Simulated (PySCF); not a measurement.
# CH5BO2S: NMR shifts at several levels of theory

How much do the NMR shifts of CH5BO2S (`OB(O)CS`) depend on the level of theory, and what does each level cost?

The runs use PySCF 2.14.0, with density-fitted response routines of our own; the level of theory stands in each step. All values are computed, except where a source is named. Atoms count from 0, in the outputs and in this text.

## Step 1: Starting geometry

10 atoms, charge 0, multiplicity 1; geometry from: PBE0-D3(BJ)/def2-SVP.

Bonds of the start (Å): O0–B1 1.36, B1–O2 1.36, B1–C3 1.58, C3–S4 1.82, O0–H5 0.96, O2–H6 0.96, C3–H7 1.10, C3–H8 1.10, S4–H9 1.35.

## Step 2: Shielding tensors: PBE0/pcSseg-2

What the job is given:

```
{"job": {"kind": "nmr", "xc": "PBE0", "basis": "pcSseg-2", "pop": false}, "charge": 0, "multiplicity": 1}
O     -0.374588     0.741306    -1.220093
B     -0.544326    -0.037851    -0.112647
O     -1.651114    -0.796560     0.122358
C      0.606914    -0.041689     0.965501
S      2.235796    -0.394257     0.224203
H     -1.087207     0.715614    -1.864513
H     -2.330381    -0.762212    -0.558381
H      0.638673     0.913001     1.517345
H      0.431723    -0.837884     1.702786
H      2.125128     0.481328    -0.797760
```

Level: GIAO PBE0/pcSseg-2 NMR shielding, non-relativistic, gas phase.

Started as:

```console
$ OMP_NUM_THREADS=1 python probes_run.py task.json out
```

This one command runs all jobs of the session in turn.

Log:

```text
coarse grid: 9072 points
cycle   1  E = -614.3087759432  dE =  5.630e-01  |g| = 8.777e-01  |ddm| = 2.138e+00
cycle   2  E = -614.1797844822  dE =  1.290e-01  |g| = 1.232e+00  |ddm| = 1.123e+00
cycle   3  E = -614.4474193874  dE = -2.676e-01  |g| = 6.691e-02  |ddm| = 6.720e-01
cycle   4  E = -614.4482752747  dE = -8.559e-04  |g| = 2.672e-02  |ddm| = 7.811e-02
cycle   5  E = -614.4484291460  dE = -1.539e-04  |g| = 7.021e-03  |ddm| = 2.757e-02
cycle   6  E = -614.4484389002  dE = -9.754e-06  |g| = 2.662e-03  |ddm| = 7.338e-03
final grid: 83440 points
cycle   7  E = -614.4478802009  dE = -7.657e-05  |g| = 9.972e-03  |ddm| = 3.516e-02
cycle   8  E = -614.4478591099  dE =  2.109e-05  |g| = 1.377e-02  |ddm| = 1.532e-02
cycle   9  E = -614.4479018734  dE = -4.276e-05  |g| = 8.055e-04  |ddm| = 9.545e-03
cycle  10  E = -614.4479019634  dE = -9.000e-08  |g| = 3.436e-04  |ddm| = 6.420e-04
cycle  11  E = -614.4479019829  dE = -1.953e-08  |g| = 1.229e-04  |ddm| = 2.493e-04
cycle  12  E = -614.4479019858  dE = -2.836e-09  |g| = 2.262e-05  |ddm| = 9.276e-05
cycle  13  E = -614.4479019859  dE = -1.130e-10  |g| = 6.048e-06  |ddm| = 2.555e-05
converged SCF energy = -614.4479019859

GIAO shielding tensors (ppm)
atom      isotropic    diamagn.    paramagn.     s11        s22        s33       span
  0 O      211.214     387.278    -176.064    118.405    244.281    270.957    152.553
  1 B       69.888     195.704    -125.816     54.573     65.758     89.333     34.760
  2 O      209.750     384.695    -174.945    123.149    249.155    256.945    133.796
  3 C      174.187     243.743     -69.556    163.895    172.153    186.514     22.619
  4 S      623.861    1054.161    -430.300    483.202    544.358    844.022    360.820
  5 H       28.452      32.569      -4.117     22.882     24.028     38.446     15.564
  6 H       28.379      31.712      -3.332     22.644     24.036     38.457     15.813
  7 H       29.226      28.678       0.548     23.498     27.788     36.392     12.894
  8 H       29.931      29.397       0.534     25.110     28.219     36.466     11.356
  9 H       29.353      30.333      -0.980     21.599     28.851     37.609     16.009
```

It took 12 s on 1 thread of AMD EPYC 9R45, shared host; peak memory 0.99 GiB.

Shifts follow as δ = σ(reference) − σ, with reference shieldings (ppm) from runs at the same level and on the same kind of geometry: ¹H TMS 31.25, ¹³C TMS 184.1, ¹⁷O H2O 328.2, ¹¹B BF3·OEt2 99.1, ³³S CS2 503. The references are single molecules in the gas phase, so shifts against H2O, NH3, PH3, H3PO4 or CFCl3 are not on the usual liquid scales and can be off by tens of ppm. Atoms listed in one row are averaged.

```
 atoms                               environment  σ (ppm)  δ (ppm)
    C3                 sp3 CH2 bonded to B and S    174.2      9.9
H5, H6         hydrogen on an oxygen bonded to B    28.42     2.83
    H9                hydrogen on a thiol sulfur    29.35     1.89
H7, H8  hydrogen on an sp3 CH2 bonded to B and S    29.58     1.67
O0, O2                     oxygen bonded to B, H    210.5    117.7
    B1                    boron bonded to C, 2 O     69.9     29.2
    S4                              thiol sulfur      624     -121
```

## Step 3: NMR shieldings: mPW1PW91/pcSseg-2

Same as in step 2 but for these lines:

```diff
@@ -1,2 +1,2 @@
-{"job": {"kind": "nmr", "xc": "PBE0", "basis": "pcSseg-2", "pop": false}, "charge": 0, "multiplicity": 1}
+{"job": {"kind": "nmr", "xc": "mPW1PW91", "basis": "pcSseg-2", "pop": false}, "charge": 0, "multiplicity": 1}
 O     -0.374588     0.741306    -1.220093
```

Level: GIAO mPW1PW91/pcSseg-2 NMR shielding, non-relativistic, gas phase.

Log:

```text
coarse grid: 9072 points
cycle   1  E = -614.6500004094  dE =  5.668e-01  |g| = 9.009e-01  |ddm| = 2.133e+00
cycle   2  E = -614.5155956970  dE =  1.344e-01  |g| = 1.260e+00  |ddm| = 1.151e+00
cycle   3  E = -614.7949841598  dE = -2.794e-01  |g| = 6.834e-02  |ddm| = 6.943e-01
cycle   4  E = -614.7958762058  dE = -8.920e-04  |g| = 2.741e-02  |ddm| = 7.928e-02
cycle   5  E = -614.7960375529  dE = -1.613e-04  |g| = 7.141e-03  |ddm| = 2.789e-02
cycle   6  E = -614.7960477063  dE = -1.015e-05  |g| = 2.691e-03  |ddm| = 7.557e-03
cycle   7  E = -614.7960491238  dE = -1.417e-06  |g| = 6.521e-04  |ddm| = 2.250e-03
final grid: 83440 points
cycle   8  E = -614.7952388589  dE = -7.909e-05  |g| = 4.532e-03  |ddm| = 3.188e-02
cycle   9  E = -614.7952357571  dE =  3.102e-06  |g| = 5.590e-03  |ddm| = 6.243e-03
cycle  10  E = -614.7952430992  dE = -7.342e-06  |g| = 5.241e-04  |ddm| = 4.247e-03
cycle  11  E = -614.7952431499  dE = -5.073e-08  |g| = 2.268e-04  |ddm| = 5.502e-04
cycle  12  E = -614.7952431583  dE = -8.381e-09  |g| = 8.259e-05  |ddm| = 1.870e-04
cycle  13  E = -614.7952431595  dE = -1.264e-09  |g| = 1.588e-05  |ddm| = 6.260e-05
cycle  14  E = -614.7952431596  dE = -4.866e-11  |g| = 4.988e-06  |ddm| = 1.549e-05
converged SCF energy = -614.7952431596

GIAO shielding tensors (ppm)
atom      isotropic    diamagn.    paramagn.     s11        s22        s33       span
  0 O      211.227     387.144    -175.917    118.721    244.332    270.628    151.907
  1 B       69.878     195.822    -125.945     54.597     65.919     89.117     34.520
  2 O      209.784     384.515    -174.732    123.323    249.249    256.779    133.455
  3 C      173.334     243.894     -70.560    162.942    171.347    185.713     22.771
  4 S      619.323    1054.384    -435.061    478.859    538.094    841.015    362.156
  5 H       28.508      32.566      -4.058     22.918     24.101     38.506     15.589
  6 H       28.437      31.693      -3.256     22.687     24.115     38.508     15.822
  7 H       29.285      28.682       0.603     23.600     27.850     36.405     12.804
  8 H       29.988      29.394       0.594     25.189     28.272     36.502     11.313
  9 H       29.427      30.366      -0.939     21.682     28.938     37.662     15.980
```

It took 12 s on 1 thread of AMD EPYC 9R45, shared host; peak memory 0.99 GiB.

Key values: δ C3 10.2, O0 116.6, B1 29.2, S4 -120, H5 2.82, H9 1.87 ppm (means over like atoms).

## Step 4: NMR shieldings: WP04/pcSseg-2

Same as in step 3 but for these lines:

```diff
@@ -1,2 +1,2 @@
-{"job": {"kind": "nmr", "xc": "mPW1PW91", "basis": "pcSseg-2", "pop": false}, "charge": 0, "multiplicity": 1}
+{"job": {"kind": "nmr", "xc": "WP04", "basis": "pcSseg-2", "pop": false}, "charge": 0, "multiplicity": 1}
 O     -0.374588     0.741306    -1.220093
```

Level: GIAO WP04/pcSseg-2 NMR shielding, non-relativistic, gas phase.

Log:

```text
coarse grid: 9072 points
cycle   1  E = -623.0707511680  dE =  6.132e-01  |g| = 1.363e+00  |ddm| = 2.102e+00
cycle   2  E = -622.5699930600  dE =  5.008e-01  |g| = 2.096e+00  |ddm| = 1.783e+00
cycle   3  E = -623.3810837701  dE = -8.111e-01  |g| = 1.587e-01  |ddm| = 1.242e+00
cycle   4  E = -623.3852144316  dE = -4.131e-03  |g| = 6.619e-02  |ddm| = 1.572e-01
cycle   5  E = -623.3861735632  dE = -9.591e-04  |g| = 1.647e-02  |ddm| = 6.269e-02
cycle   6  E = -623.3862348126  dE = -6.125e-05  |g| = 4.465e-03  |ddm| = 1.624e-02
cycle   7  E = -623.3862384258  dE = -3.613e-06  |g| = 1.716e-03  |ddm| = 3.688e-03
final grid: 83440 points
cycle   8  E = -623.3861203059  dE = -1.490e-04  |g| = 5.616e-03  |ddm| = 4.310e-02
cycle   9  E = -623.3861133102  dE =  6.996e-06  |g| = 7.787e-03  |ddm| = 7.226e-03
cycle  10  E = -623.3861264798  dE = -1.317e-05  |g| = 9.584e-04  |ddm| = 5.064e-03
cycle  11  E = -623.3861266167  dE = -1.368e-07  |g| = 5.702e-04  |ddm| = 1.045e-03
cycle  12  E = -623.3861266731  dE = -5.643e-08  |g| = 1.436e-04  |ddm| = 3.222e-04
cycle  13  E = -623.3861266775  dE = -4.379e-09  |g| = 3.093e-05  |ddm| = 1.484e-04
cycle  14  E = -623.3861266776  dE = -1.635e-10  |g| = 8.128e-06  |ddm| = 2.740e-05
converged SCF energy = -623.3861266776

GIAO shielding tensors (ppm)
atom      isotropic    diamagn.    paramagn.     s11        s22        s33       span
  0 O      210.750     388.843    -178.093    123.821    242.958    265.470    141.649
  1 B       64.135     195.146    -131.011     48.769     61.421     82.215     33.446
  2 O      209.301     385.848    -176.546    127.350    244.235    256.319    128.969
  3 C      158.544     243.123     -84.580    146.594    156.412    172.625     26.031
  4 S      554.381    1057.831    -503.450    418.324    454.921    789.898    371.574
  5 H       28.799      32.780      -3.981     23.150     24.578     38.670     15.520
  6 H       28.714      31.844      -3.131     22.935     24.612     38.593     15.658
  7 H       29.618      29.145       0.473     24.448     28.264     36.142     11.694
  8 H       30.353      29.602       0.750     25.916     28.670     36.471     10.555
  9 H       30.017      30.918      -0.901     22.536     29.787     37.729     15.193
```

Wall time 12 s (1 thread of AMD EPYC 9R45, shared host); peak memory 0.99 GiB.

In short: δ C3 13.6, O0 104.0, B1 30.1, S4 -86, H5 2.85, H7 1.63 ppm (means over like atoms).

## Step 5: Nuclear shieldings: B97-2/pcSseg-2

Same as in step 4 but for these lines:

```diff
@@ -1,2 +1,2 @@
-{"job": {"kind": "nmr", "xc": "WP04", "basis": "pcSseg-2", "pop": false}, "charge": 0, "multiplicity": 1}
+{"job": {"kind": "nmr", "xc": "B97-2", "basis": "pcSseg-2", "pop": false}, "charge": 0, "multiplicity": 1}
 O     -0.374588     0.741306    -1.220093
```

With the program's defaults for keys left out, this is: GIAO B97-2/pcSseg-2 NMR shielding, non-relativistic, gas phase.

Log:

```text
coarse grid: 9072 points
cycle   1  E = -614.6233640720  dE =  5.589e-01  |g| = 9.224e-01  |ddm| = 2.135e+00
cycle   2  E = -614.4624475463  dE =  1.609e-01  |g| = 1.323e+00  |ddm| = 1.210e+00
cycle   3  E = -614.7766635492  dE = -3.142e-01  |g| = 7.111e-02  |ddm| = 7.480e-01
cycle   4  E = -614.7776420658  dE = -9.785e-04  |g| = 2.981e-02  |ddm| = 8.689e-02
cycle   5  E = -614.7778356896  dE = -1.936e-04  |g| = 7.426e-03  |ddm| = 3.052e-02
cycle   6  E = -614.7778465950  dE = -1.091e-05  |g| = 2.827e-03  |ddm| = 8.007e-03
cycle   7  E = -614.7778481535  dE = -1.559e-06  |g| = 7.976e-04  |ddm| = 2.365e-03
final grid: 83440 points
cycle   8  E = -614.7810780180  dE = -9.967e-05  |g| = 3.257e-03  |ddm| = 3.507e-02
cycle   9  E = -614.7810778190  dE =  1.990e-07  |g| = 2.660e-03  |ddm| = 2.971e-03
cycle  10  E = -614.7810790683  dE = -1.249e-06  |g| = 1.099e-03  |ddm| = 2.198e-03
cycle  11  E = -614.7810792974  dE = -2.292e-07  |g| = 2.202e-04  |ddm| = 6.924e-04
cycle  12  E = -614.7810793055  dE = -8.065e-09  |g| = 7.889e-05  |ddm| = 1.768e-04
cycle  13  E = -614.7810793066  dE = -1.160e-09  |g| = 2.238e-05  |ddm| = 6.623e-05
cycle  14  E = -614.7810793067  dE = -1.082e-10  |g| = 3.294e-06  |ddm| = 1.775e-05
converged SCF energy = -614.7810793067

GIAO shielding tensors (ppm)
atom      isotropic    diamagn.    paramagn.     s11        s22        s33       span
  0 O      214.573     387.503    -172.929    125.911    246.256    271.553    145.642
  1 B       71.832     196.240    -124.408     57.778     68.181     89.539     31.760
  2 O      213.147     384.913    -171.766    130.379    249.406    259.657    129.278
  3 C      172.859     243.952     -71.093    162.377    170.832    185.370     22.993
  4 S      619.711    1054.651    -434.940    480.216    539.077    839.839    359.623
  5 H       28.645      32.699      -4.054     23.054     24.227     38.654     15.600
  6 H       28.566      31.816      -3.250     22.811     24.237     38.650     15.839
  7 H       29.330      28.745       0.585     23.694     27.913     36.384     12.690
  8 H       30.049      29.425       0.624     25.302     28.351     36.494     11.192
  9 H       29.497      30.522      -1.025     21.777     29.049     37.665     15.888
```

Wall time 12 s (1 thread of AMD EPYC 9R45, shared host); peak memory 0.99 GiB.

In short: δ C3 10.6, O0 112.4, B1 28.3, S4 -112, H5 2.75, H9 1.86 ppm (means over like atoms).

## Step 6: NMR shieldings: BHandHLYP/pcSseg-2

Same as in step 5 but for these lines:

```diff
@@ -1,2 +1,2 @@
-{"job": {"kind": "nmr", "xc": "B97-2", "basis": "pcSseg-2", "pop": false}, "charge": 0, "multiplicity": 1}
+{"job": {"kind": "nmr", "xc": "BHandHLYP", "basis": "pcSseg-2", "pop": false}, "charge": 0, "multiplicity": 1}
 O     -0.374588     0.741306    -1.220093
```

Level: GIAO BHandHLYP/pcSseg-2 NMR shielding, non-relativistic, gas phase.

Log:

```text
coarse grid: 9072 points
cycle   1  E = -614.5942696583  dE =  6.074e-01  |g| = 8.117e-01  |ddm| = 2.101e+00
cycle   2  E = -614.5900852961  dE =  4.184e-03  |g| = 8.703e-01  |ddm| = 8.459e-01
cycle   3  E = -614.7160771483  dE = -1.260e-01  |g| = 4.981e-02  |ddm| = 4.087e-01
cycle   4  E = -614.7165940456  dE = -5.169e-04  |g| = 1.699e-02  |ddm| = 5.152e-02
cycle   5  E = -614.7166594933  dE = -6.545e-05  |g| = 4.942e-03  |ddm| = 2.072e-02
cycle   6  E = -614.7166646386  dE = -5.145e-06  |g| = 1.364e-03  |ddm| = 4.435e-03
final grid: 83440 points
cycle   7  E = -614.7167139204  dE = -3.623e-05  |g| = 3.537e-03  |ddm| = 2.060e-02
cycle   8  E = -614.7167141734  dE = -2.529e-07  |g| = 3.380e-03  |ddm| = 3.633e-03
cycle   9  E = -614.7167164729  dE = -2.300e-06  |g| = 2.834e-04  |ddm| = 2.062e-03
cycle  10  E = -614.7167164853  dE = -1.249e-08  |g| = 1.702e-04  |ddm| = 2.737e-04
cycle  11  E = -614.7167164906  dE = -5.258e-09  |g| = 3.955e-05  |ddm| = 1.061e-04
cycle  12  E = -614.7167164909  dE = -3.212e-10  |g| = 1.012e-05  |ddm| = 3.796e-05
converged SCF energy = -614.7167164909

GIAO shielding tensors (ppm)
atom      isotropic    diamagn.    paramagn.     s11        s22        s33       span
  0 O      220.230     387.332    -167.103    131.501    251.937    277.250    145.749
  1 B       72.859     194.008    -121.150     56.385     70.928     91.263     34.878
  2 O      218.490     384.750    -166.259    134.893    253.601    266.977    132.085
  3 C      174.336     241.434     -67.098    163.179    174.019    185.811     22.633
  4 S      618.141    1053.937    -435.795    482.732    524.755    846.937    364.206
  5 H       28.630      32.637      -4.007     22.569     24.112     39.209     16.640
  6 H       28.580      31.785      -3.206     22.393     24.170     39.176     16.783
  7 H       29.498      28.849       0.650     23.855     28.077     36.563     12.708
  8 H       30.195      29.601       0.594     25.368     28.424     36.793     11.425
  9 H       29.531      30.461      -0.930     21.819     28.968     37.806     15.987
```

Wall time 11 s (1 thread of AMD EPYC 9R45, shared host); peak memory 0.99 GiB.

Key values: δ C3 9.9, O0 107.3, B1 30.7, S4 -118, H5 2.84, H9 1.92 ppm (means over like atoms).

## Step 7: NMR shieldings: CAM-B3LYP/pcSseg-2

Same as in step 6 but for these lines:

```diff
@@ -1,2 +1,2 @@
-{"job": {"kind": "nmr", "xc": "BHandHLYP", "basis": "pcSseg-2", "pop": false}, "charge": 0, "multiplicity": 1}
+{"job": {"kind": "nmr", "xc": "CAM-B3LYP", "basis": "pcSseg-2", "pop": false}, "charge": 0, "multiplicity": 1}
 O     -0.374588     0.741306    -1.220093
```

Method: GIAO CAM-B3LYP/pcSseg-2 NMR shielding, non-relativistic, gas phase.

Log:

```text
coarse grid: 9072 points
cycle   1  E = -614.6136551210  dE =  6.128e-01  |g| = 8.993e-01  |ddm| = 2.101e+00
cycle   2  E = -614.5676309022  dE =  4.602e-02  |g| = 1.085e+00  |ddm| = 9.722e-01
cycle   3  E = -614.7598883036  dE = -1.923e-01  |g| = 5.662e-02  |ddm| = 4.938e-01
cycle   4  E = -614.7605434639  dE = -6.552e-04  |g| = 1.982e-02  |ddm| = 5.722e-02
cycle   5  E = -614.7606272981  dE = -8.383e-05  |g| = 6.348e-03  |ddm| = 2.333e-02
cycle   6  E = -614.7606356123  dE = -8.314e-06  |g| = 1.995e-03  |ddm| = 5.290e-03
final grid: 83440 points
cycle   7  E = -614.7608841061  dE = -6.362e-05  |g| = 5.003e-03  |ddm| = 2.508e-02
cycle   8  E = -614.7608833928  dE =  7.133e-07  |g| = 5.417e-03  |ddm| = 5.139e-03
cycle   9  E = -614.7608889804  dE = -5.588e-06  |g| = 4.576e-04  |ddm| = 2.947e-03
cycle  10  E = -614.7608890005  dE = -2.013e-08  |g| = 3.136e-04  |ddm| = 3.764e-04
cycle  11  E = -614.7608890182  dE = -1.769e-08  |g| = 5.469e-05  |ddm| = 1.609e-04
cycle  12  E = -614.7608890188  dE = -5.824e-10  |g| = 1.376e-05  |ddm| = 5.440e-05
converged SCF energy = -614.7608890188

GIAO shielding tensors (ppm)
atom      isotropic    diamagn.    paramagn.     s11        s22        s33       span
  0 O      213.934     386.481    -172.547    122.968    246.218    272.615    149.647
  1 B       67.366     193.775    -126.409     50.274     63.801     88.022     37.748
  2 O      212.269     383.918    -171.649    127.050    248.942    260.814    133.765
  3 C      172.680     241.269     -68.589    161.486    172.055    184.499     23.013
  4 S      604.891    1054.199    -449.308    464.792    514.084    835.797    371.004
  5 H       28.479      32.703      -4.224     22.864     24.039     38.534     15.670
  6 H       28.425      31.876      -3.451     22.663     24.070     38.541     15.878
  7 H       29.352      28.970       0.382     23.726     28.011     36.320     12.594
  8 H       30.060      29.724       0.337     25.292     28.393     36.496     11.204
  9 H       29.400      30.359      -0.959     21.770     28.999     37.431     15.662
```

It took 16 s on 1 thread of AMD EPYC 9R45, shared host; peak memory 1.1 GiB.

Key values: δ C3 9.9, O0 116.7, B1 30.5, S4 -110, H5 2.89, H9 1.94 ppm (means over like atoms).

## Step 8: Nuclear shieldings: wB97X-D/pcSseg-2

Same as in step 7 but for these lines:

```diff
@@ -1,2 +1,2 @@
-{"job": {"kind": "nmr", "xc": "CAM-B3LYP", "basis": "pcSseg-2", "pop": false}, "charge": 0, "multiplicity": 1}
+{"job": {"kind": "nmr", "xc": "wB97X-D", "basis": "pcSseg-2", "pop": false}, "charge": 0, "multiplicity": 1}
 O     -0.374588     0.741306    -1.220093
```

Level: GIAO wB97X-D/pcSseg-2 NMR shielding, non-relativistic, gas phase.

Log:

```text
coarse grid: 9072 points
cycle   1  E = -614.6179098423  dE =  6.190e-01  |g| = 8.933e-01  |ddm| = 2.101e+00
cycle   2  E = -614.6169067513  dE =  1.003e-03  |g| = 9.643e-01  |ddm| = 8.881e-01
cycle   3  E = -614.7643866643  dE = -1.475e-01  |g| = 5.238e-02  |ddm| = 4.122e-01
cycle   4  E = -614.7650236836  dE = -6.370e-04  |g| = 1.799e-02  |ddm| = 5.325e-02
cycle   5  E = -614.7651035061  dE = -7.982e-05  |g| = 5.517e-03  |ddm| = 2.491e-02
cycle   6  E = -614.7651102942  dE = -6.788e-06  |g| = 1.519e-03  |ddm| = 5.606e-03
final grid: 83440 points
cycle   7  E = -614.7620403064  dE = -1.380e-04  |g| = 6.974e-03  |ddm| = 3.826e-02
cycle   8  E = -614.7620416187  dE = -1.312e-06  |g| = 6.302e-03  |ddm| = 7.356e-03
cycle   9  E = -614.7620484494  dE = -6.831e-06  |g| = 6.253e-04  |ddm| = 3.488e-03
cycle  10  E = -614.7620485141  dE = -6.471e-08  |g| = 2.888e-04  |ddm| = 5.425e-04
cycle  11  E = -614.7620485300  dE = -1.595e-08  |g| = 8.486e-05  |ddm| = 2.254e-04
cycle  12  E = -614.7620485318  dE = -1.797e-09  |g| = 2.250e-05  |ddm| = 1.005e-04
cycle  13  E = -614.7620485320  dE = -1.527e-10  |g| = 1.053e-05  |ddm| = 4.290e-05
converged SCF energy = -614.7620485320

GIAO shielding tensors (ppm)
atom      isotropic    diamagn.    paramagn.     s11        s22        s33       span
  0 O      216.017     386.547    -170.530    126.550    247.725    273.777    147.227
  1 B       70.818     195.607    -124.788     55.710     67.320     89.425     33.715
  2 O      214.398     383.528    -169.130    130.554    252.250    260.391    129.837
  3 C      175.034     243.633     -68.599    164.243    174.190    186.668     22.425
  4 S      618.782    1054.395    -435.613    480.755    532.258    843.333    362.578
  5 H       28.575      32.675      -4.099     22.835     24.123     38.767     15.932
  6 H       28.537      31.758      -3.221     22.660     24.191     38.761     16.101
  7 H       29.449      28.818       0.631     23.811     27.996     36.539     12.728
  8 H       30.111      29.548       0.563     25.255     28.362     36.715     11.460
  9 H       29.462      30.373      -0.911     21.735     28.941     37.710     15.976
```

It took 16 s on 1 thread of AMD EPYC 9R45, shared host; peak memory 1.1 GiB.

This run: δ C3 9.4, O0 111.6, B1 29.1, S4 -119, H5 2.80, H9 1.89 ppm (means over like atoms).

(Continued in part 2 of 2.)
